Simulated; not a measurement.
# Ca3H: one candidate structure, part 2 of 2

Where does Ca3H go from the start given, Na3As type (P6_3/mmc, No. 194)?

DFT PBE, scalar-relativistic, plane waves, PAW. Earlier steps stand in the parts before.

## Step 4: The relaxation


input.yaml reads:

```yaml
crystal:
  lattice:
    - [6.2770727746, 0.0, 0.0]
    - [-3.1385363873, 5.4361044842, 0.0]
    - [0.0, 0.0, 8.123765414]
  atoms:
    - { symbol: Ca, position: [0.0, 0.0, 0.25] }
    - { symbol: Ca, position: [0.0, 0.0, 0.75] }
    - { symbol: Ca, position: [0.3333333333, 0.6666666667, 0.5033045568] }
    - { symbol: Ca, position: [0.6666666667, 0.3333333333, 0.0033045568] }
    - { symbol: Ca, position: [0.3333333333, 0.6666666667, 0.9966954432] }
    - { symbol: Ca, position: [0.6666666667, 0.3333333333, 0.4966954432] }
    - { symbol: H, position: [0.3333333333, 0.6666666667, 0.25] }
    - { symbol: H, position: [0.6666666667, 0.3333333333, 0.75] }
basis:
  ecutwfc: 420
kpoints:
  mp_grid: { grid: [6, 6, 6] }
hamiltonian:
  xc: pbe
scf:
  occupations: { method: gaussian, width: 0.1 }
output:
  forces: true
  stress: true
  eigenvalues: true
relax:
  adjacent_minimum: "off"
  f_tol: 0.01
  max_steps: 80
  cell: { stress_tol: 0.05 }
```

The run is started by

```console
$ dft run input.yaml --threads 1 --pin off --max-ram 2560MiB --backend cpu --events-out ev --progress --plain --runs-dir out
```

The program printed, cut to the lines that bear on the results:

```text
Warning: RAYON_NUM_THREADS=1 ignored (pool sized by the plan → 1); use --threads N
[...]
Pseudopotentials: kind: paw
Pseudopotential: Ca, paw, valence charge 10, recommended cutoff 420 eV (normal), Ca.paw
Pseudopotential: H, paw, valence charge 1, recommended cutoff 420 eV (normal), H.paw
Functional definition: PBE
[...]
Crystal: 8 atoms, lattice volume = 277.206 Å³
Basis set: ecut = 420 eV, 5391 PW (Γ), exchange–correlation on 90×90×120 points (8 copies of the dense FFT grid, shifted against one another)
Bands: 39, of which v1, the nominal top of the filled ones, is band 31 counted from 1 (30 counted from 0)
Symmetry: 24 space group operations
Space group: P63/mmc (ITA 194), of the structure as read, at distance tolerance 6.5e-5 Å
k-points: 28 of 216
[...]
SCF iter   1: F=—  HF=-10932.191594 eV  |F-HF|=—  |Δ(HF+E_count)|=         —  Δρ=2.20e-3  dr2=1.86e-2  ethr=1.77e-3  ⟨swp⟩=11.7  Hψ=5723  notcnv=0
[...]
  F+E_penalty+E_count = -10932.19372188 eV   max|allowed force component| = 4.462e-3 eV/Å   (the final SCF, on the basis selected at the relaxed cell)
  cell:  # Å, volume = 277.1237 Å³
    - [6.285056724486159, 0.0, 1.5450728420500822e-35]
    - [-3.1425283622430795, 5.443018787631228, 4.5797529066261306e-35]
    - [1.9996278149197322e-35, 7.998511259678929e-35, 8.100738900055838]
  atoms:
    - { symbol: Ca, position: [1.9360194122515324e-34, 5.489571317032337e-35, 0.25] }
    - { symbol: Ca, position: [1.7757230264213364e-34, 5.415761954786523e-35, 0.7500000000000001] }
    - { symbol: Ca, position: [0.3333333333333333, 0.6666666666666666, 0.5042418250314828] }
    - { symbol: Ca, position: [0.6666666666666666, 0.3333333333333333, 0.004241825031482802] }
    - { symbol: Ca, position: [0.3333333333333333, 0.6666666666666666, 0.9957581749685175] }
    - { symbol: Ca, position: [0.6666666666666666, 0.3333333333333333, 0.49575817496851715] }
    - { symbol: H, position: [0.3333333333333333, 0.6666666666666666, 0.25] }
    - { symbol: H, position: [0.6666666666666666, 0.3333333333333333, 0.7500000000000001] }
```

Run time: 72 s. Hardware: 1 thread of Arm Neoverse V1, shared host; peak memory 0.56 GiB.

Relaxation path:

```csv
step,E - E(step 1) (eV/cell),largest force component (eV/Å),pressure (GPa),volume (Å³)
1,0.0000,0.0204,0.01,277.21
2,-0.0005,0.0212,0.00,276.94
3,-0.0006,0.0045,0.01,277.12
4,-0.0006,0.0045,0.01,277.12
```

Step 1 is the start. Step 4 repeats the geometry before it on a plane-wave basis chosen anew for that cell, so its energy need not be comparable with the rows above.

|  | before | after | change |
| --- | --- | --- | --- |
| a (Å) | 6.277 | 6.285 | +0.1 % |
| b (Å) | 6.277 | 6.285 | +0.1 % |
| c (Å) | 8.124 | 8.101 | -0.3 % |
| volume (Å³/atom) | 34.65 | 34.64 | 0.0 % |
| shortest distance (Å) | 2.058 | 2.060 | +0.1 % |
| space group (0.01 Å) | P6_3/mmc | P6_3/mmc | same |

The run keeps the 24 symmetry operations of the start, so it could not have lowered the symmetry.

## Step 5: Results

What follows sums up all 2 parts. Changes of volume or cell count from the first structure of part 1.

Formation energies count from the elements, computed with the same settings in runs not shown here.

| quantity | value |
| --- | --- |
| cell | a = 6.285 Å, b = 6.285 Å, c = 8.101 Å, α = 90.00°, β = 90.00°, γ = 120.00° |
| space group | P6_3/mmc (No. 194) |
| volume | 34.64 Å³/atom |
| gap on the mesh | none (metal) |
| formation energy from the elements | +0.092 eV/atom |

What this shows: The space group stayed P6_3/mmc, and from the first guess the volume went from 26.24 to 34.64 Å³/atom. The formation energy of +0.09 eV/atom is positive, so the elements lie lower than this structure; another structure of the compound can lie lower.
